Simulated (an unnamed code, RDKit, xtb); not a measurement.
# C4H6F3N: ranking a sample of isomers, part 2 of 2

A sample of isomers of C4H6F3N is drawn. Aim: find which of them has the lowest free energy at 298.15 K, then its properties. The sample is small against all isomers, and the most stable one of this formula need not be in it.

xtb, the unnamed code and PySCF; isolated molecules.

## Step 9: Last filter: a higher level

Each finalist gets a single point at CCSD(T)/def2-SVP + MP2/def2-TZVPP - MP2/def2-SVP.

c361a, CCSD(T)/def2-SVP:

The input, input.yaml:

```yaml
crystal:
  periodic: [false, false, false]
  atoms:
    - symbol: C
      position_ang: [1.253405, -0.884289, -0.673846]
    - symbol: C
      position_ang: [-0.015619, -0.574819, 0.099656]
    - symbol: C
      position_ang: [-0.207224, 0.897115, 0.371720]
    - symbol: C
      position_ang: [-0.091992, -1.351972, 1.400430]
    - symbol: F
      position_ang: [-1.249315, -1.124166, 2.037036]
    - symbol: F
      position_ang: [-0.007808, -2.667609, 1.192026]
    - symbol: F
      position_ang: [0.893007, -1.012538, 2.237136]
    - symbol: "N"
      position_ang: [0.542287, 1.764450, -0.162176]
    - symbol: H
      position_ang: [1.268035, -0.308591, -1.607301]
    - symbol: H
      position_ang: [2.137829, -0.588167, -0.093080]
    - symbol: H
      position_ang: [1.317887, -1.956005, -0.904478]
    - symbol: H
      position_ang: [-0.901636, -0.909470, -0.471768]
    - symbol: H
      position_ang: [-1.049933, 1.142109, 1.044997]
    - symbol: H
      position_ang: [0.255204, 2.706417, 0.117164]
basis:
  gaussian: {orbitals: def2-SVP}
correlation: {method: ccsd_t, frozen_orbitals: {C: 1, "N": 1, H: 0, F: 1}}
```

Started as:

```
$ dft run input.yaml --threads 4 --pin off --max-ram 7830MiB --events-out events.jsonl --progress --plain --runs-dir runs
```

The program printed, cut to the lines that bear on the results:

```text
Warning: RAYON_NUM_THREADS=4 ignored (pool sized by the plan → 4); use --threads N
Functional definition: HF
  name "HF"
[...]
1425 factors; integrals over basis functions are off by at most 1.2e-3 eV
[...]
mean field -13805.37557598 eV, -507.3381947975 hartree, gradient 9.5e-6 eV, S^2 0.000000; 0 other end points of the search recorded, 0 dependent functions left out
8 core orbitals not correlated: weight in the atoms' cores, before any rotation towards them, 1.000 or more for the frozen orbitals, at most 0.000 for the correlated occupied ones
reference -13805.37557598 eV, -507.3381947975 hartree; 24, 24 occupied and 110, 110 virtual orbitals, 1425 factors
second order -34.17945968 eV of doubles, -0.00000000 eV of singles
cycle   1  -34.58374278 eV  change   -4.0e-1 eV  update   1.2e-1
[...]
cycle   9  -35.55406966 eV  change   -8.1e-6 eV  update   2.0e-5
perturbative correction -0.95117819 eV, -0.0349551538 hartree
Total energy: -13841.88082383 eV, -508.6797379119 hartree
```

Run time: 11 s. Hardware: 4 threads of Intel Xeon 6975P-C (Granite Rapids), shared host; peak memory 1.4 GiB.

## Step 10: c361a at MP2/def2-TZVPP

The input, input.yaml:

```yaml
crystal:
  periodic: [false, false, false]
  atoms:
    - {symbol: C, position_ang: [1.253405, -0.884289, -0.673846]}
    - {symbol: C, position_ang: [-0.015619, -0.574819, 0.099656]}
    - {symbol: C, position_ang: [-0.207224, 0.897115, 0.371720]}
    - {symbol: C, position_ang: [-0.091992, -1.351972, 1.400430]}
    - {symbol: F, position_ang: [-1.249315, -1.124166, 2.037036]}
    - {symbol: F, position_ang: [-0.007808, -2.667609, 1.192026]}
    - {symbol: F, position_ang: [0.893007, -1.012538, 2.237136]}
    - {symbol: "N", position_ang: [0.542287, 1.764450, -0.162176]}
    - {symbol: H, position_ang: [1.268035, -0.308591, -1.607301]}
    - {symbol: H, position_ang: [2.137829, -0.588167, -0.093080]}
    - {symbol: H, position_ang: [1.317887, -1.956005, -0.904478]}
    - {symbol: H, position_ang: [-0.901636, -0.909470, -0.471768]}
    - {symbol: H, position_ang: [-1.049933, 1.142109, 1.044997]}
    - {symbol: H, position_ang: [0.255204, 2.706417, 0.117164]}
basis:
  gaussian:
    orbitals: def2-TZVPP
magnetization:
  spin_polarized: false
  initial_magnetization: 0
correlation:
  method: mp2
  frozen_orbitals: {C: 1, "N": 1, H: 0, F: 1}
```

Started as:

```
$ dft run input.yaml --threads 4 --pin off --max-ram 7830MiB --events-out events.jsonl --progress --plain --runs-dir runs
```

The program printed:

```text
Warning: RAYON_NUM_THREADS=4 ignored (pool sized by the plan → 4); use --threads N
[... 2 set-up lines as earlier in the session ...]
  exchange = exact_x
  correlation = 0
2065 factors; integrals over basis functions are off by at most 9.3e-4 eV
mean field evaluation 1: about -13815.2901 eV, gradient 5.5e1 eV
mean field evaluation 2: about -13815.6346 eV, gradient 5.5e1 eV
mean field evaluation 4: about -13821.8459 eV, gradient 5.4e0 eV
mean field evaluation 8: about -13821.9544 eV, gradient 4.3e-1 eV
mean field evaluation 16: about -13821.9559 eV, gradient 1.8e-6 eV
mean field -13821.95586768 eV, -507.9475092792 hartree, gradient 1.8e-6 eV, S^2 0.000000; 0 other end points of the search recorded, 0 dependent functions left out
8 core orbitals not correlated: weight in the atoms' cores, before any rotation towards them, 1.000 or more for the frozen orbitals, at most 0.000 for the correlated occupied ones
reference -13821.95586768 eV, -507.9475092792 hartree; 24, 24 occupied and 300, 300 virtual orbitals, 2065 factors
second order -43.64419784 eV of doubles, -0.00000000 eV of singles
Total energy: -13865.60006552 eV, -509.5514039667 hartree
```

Wall time 5.1 s (4 threads of Intel Xeon 6975P-C (Granite Rapids), shared host); peak memory 1.2 GiB.

## Step 11: c285a at CCSD(T)/def2-SVP

The input, input.yaml:

```yaml
crystal:
  periodic: [false, false, false]
  atoms:
    - symbol: C
      position_ang: [-0.548912, 0.121212, -1.546935]
    - symbol: C
      position_ang: [-0.025432, 0.858165, -0.365515]
    - symbol: C
      position_ang: [0.339946, 1.241679, 1.885640]
    - symbol: C
      position_ang: [1.301242, 0.403651, 2.702302]
    - symbol: F
      position_ang: [2.313707, -0.039463, 1.952444]
    - symbol: F
      position_ang: [1.822205, 1.140931, 3.690243]
    - symbol: F
      position_ang: [0.710612, -0.652567, 3.253170]
    - symbol: N
      position_ang: [-0.226879, 0.470659, 0.822302]
    - symbol: H
      position_ang: [0.282116, -0.186849, -2.202350]
    - symbol: H
      position_ang: [-1.202710, 0.772255, -2.149923]
    - symbol: H
      position_ang: [-1.108884, -0.766011, -1.224575]
    - symbol: H
      position_ang: [0.559051, 1.780782, -0.576134]
    - symbol: H
      position_ang: [0.898936, 2.139666, 1.553678]
    - symbol: H
      position_ang: [-0.453566, 1.566757, 2.577903]
basis:
  gaussian:
    orbitals: def2-SVP
correlation:
  method: ccsd_t
  frozen_orbitals: {C: 1, "N": 1, H: 0, F: 1}
```

Started as:

```
$ dft run input.yaml --threads 4 --pin off --max-ram 7830MiB --events-out events.jsonl --progress --plain --runs-dir runs
```

The program printed, cut to the lines that bear on the results:

```text
Warning: RAYON_NUM_THREADS=4 ignored (pool sized by the plan → 4); use --threads N
[... 2 set-up lines as earlier in the session ...]
[...]
1427 factors; integrals over basis functions are off by at most 1.3e-3 eV
[...]
mean field -13805.27563794 eV, -507.3345221423 hartree, gradient 6.6e-6 eV, S^2 0.000000; 0 other end points of the search recorded, 0 dependent functions left out
8 core orbitals not correlated: weight in the atoms' cores, before any rotation towards them, 1.000 or more for the frozen orbitals, at most 0.000 for the correlated occupied ones
reference -13805.27563794 eV, -507.3345221423 hartree; 24, 24 occupied and 110, 110 virtual orbitals, 1427 factors
second order -34.03404235 eV of doubles, -0.00000000 eV of singles
cycle   1  -34.45203749 eV  change   -4.2e-1 eV  update   1.2e-1
[...]
cycle   9  -35.42850976 eV  change   -1.8e-5 eV  update   3.6e-5
perturbative correction -0.94504707 eV, -0.0347298393 hartree
Total energy: -13841.64919477 eV, -508.6712257011 hartree
```

It took 11 s on 4 threads of Intel Xeon 6975P-C (Granite Rapids), shared host; peak memory 1.4 GiB.

For c408b the log finds that unrestricted Hartree-Fock orbitals lie lower, a sign to watch the closed-shell reference there.

## Step 12: Putting it together

Energies in kcal/mol from c361a; G adds the thermal terms to the CCSD(T)/def2-SVP + MP2/def2-TZVPP - MP2/def2-SVP energy. The columns left of the relaxed level are at the tight-binding geometries.

| label | SMILES | spin | GFN2-xTB | HF/STO-3G | r2SCAN-D4/def2-SVP | PBE0-D3(BJ)/def2-SVP | HF/def2-SVP | MP2/def2-SVP | CCSD(T)/def2-SVP + MP2/def2-TZVPP - MP2/def2-SVP | G | share at equilibrium | T1 |
| --- | --- | --- | --- | --- | --- | --- | --- | --- | --- | --- | --- | --- |
| c361a | C[C@H](C=N)C(F)(F)F | singlet | 0.0 | 0.0 | 0.0 | 0.0 | 0.0 | 0.0 | 0.0 | 0.0 | 99.7 % | 0.011 |
| c285a | C/C=N/CC(F)(F)F | singlet | -5.7 | -1.1 | 3.8 | 3.8 | 2.3 | 5.7 | 4.4 | 3.5 | 0.3 % | 0.012 |
| c006a | C/N=C/CC(F)(F)F | singlet | -5.5 | -1.6 | 4.6 | 4.6 | 3.5 | 6.1 | 5.3 | 4.5 | 0.1 % | 0.011 |
| c408b | C=NCCC(F)(F)F | singlet | -1.1 | 2.3 | 8.2 | 8.1 | 7.1 | 9.2 | 8.0 | 7.8 | < 0.1 % | 0.011 |
| c009a | N[C@@H]1C[C@@H]1C(F)(F)F | singlet | 0.0 | 6.8 | 9.5 | 7.9 | 14.0 | 12.5 | 14.2 | 15.9 | < 0.1 % | 0.010 |

Lowest found: c361a, `C[C@H](C=N)C(F)(F)F`, a singlet. Bond lengths: C1–C2 1.518 Å, C2–C3 1.509 Å, C2–C4 1.517 Å, C4–F5 1.340 Å, C4–F6 1.335 Å, C4–F7 1.336 Å, C3–N8 1.265 Å, C1–H9 1.097 Å, C1–H10 1.099 Å, C1–H11 1.098 Å, C2–H12 1.106 Å, C3–H13 1.106 Å, N8–H14 1.024 Å. Some angles: C1–C2–C3 113.4°, C1–C2–C4 112.0°, C3–C2–C4 109.8°, C2–C3–N8 121.2°, C2–C4–F5 111.3°, C2–C4–F6 111.6°, C2–C4–F7 111.7°, F5–C4–F6 107.2°, F5–C4–F7 107.2°, F6–C4–F7 107.6°.

```xyz
14

C     1.2534   -0.8843   -0.6738
C    -0.0156   -0.5748    0.0997
C    -0.2072    0.8971    0.3717
C    -0.0920   -1.3520    1.4004
F    -1.2493   -1.1242    2.0370
F    -0.0078   -2.6676    1.1920
F     0.8930   -1.0125    2.2371
N     0.5423    1.7645   -0.1622
H     1.2680   -0.3086   -1.6073
H     2.1378   -0.5882   -0.0931
H     1.3179   -1.9560   -0.9045
H    -0.9016   -0.9095   -0.4718
H    -1.0499    1.1421    1.0450
H     0.2552    2.7064    0.1172
```

## Step 13: What came out

This closing draws on all 2 parts.

```
                                 quantity                                                                     value
                   lowest structure found                                              C[C@H](C=N)C(F)(F)F, singlet
                            next finalist                        C/C=N/CC(F)(F)F, singlet, 3.5 kcal/mol higher in G
share at equilibrium, among the finalists                                                                    99.7 %
                                   funnel  39 starts, 38 minima at GFN2-xTB, 18 screening runs, 6 relaxed, 5 ranked
```

**Reading.** `C[C@H](C=N)C(F)(F)F` comes out lowest. Among the finalists first place is clear (3.5 kcal/mol); structures outside the list aren't covered. r2SCAN-D4/def2-SVP, PBE0-D3(BJ)/def2-SVP, HF/def2-SVP and MP2/def2-SVP already put its bonding pattern lowest among the structures in one piece; GFN2-xTB favours the singlet C/C=N/CC(F)(F)F; HF/STO-3G favours the singlet C/N=C/CC(F)(F)F. 22 minima inside the window were never screened. The search is not exhaustive (a finite list of starts, one conformer a finalist), so a lower isomer can't be ruled out. Only 14 drawn patterns were tried, so whole families of isomers are missing, and the result ranks this sample alone.
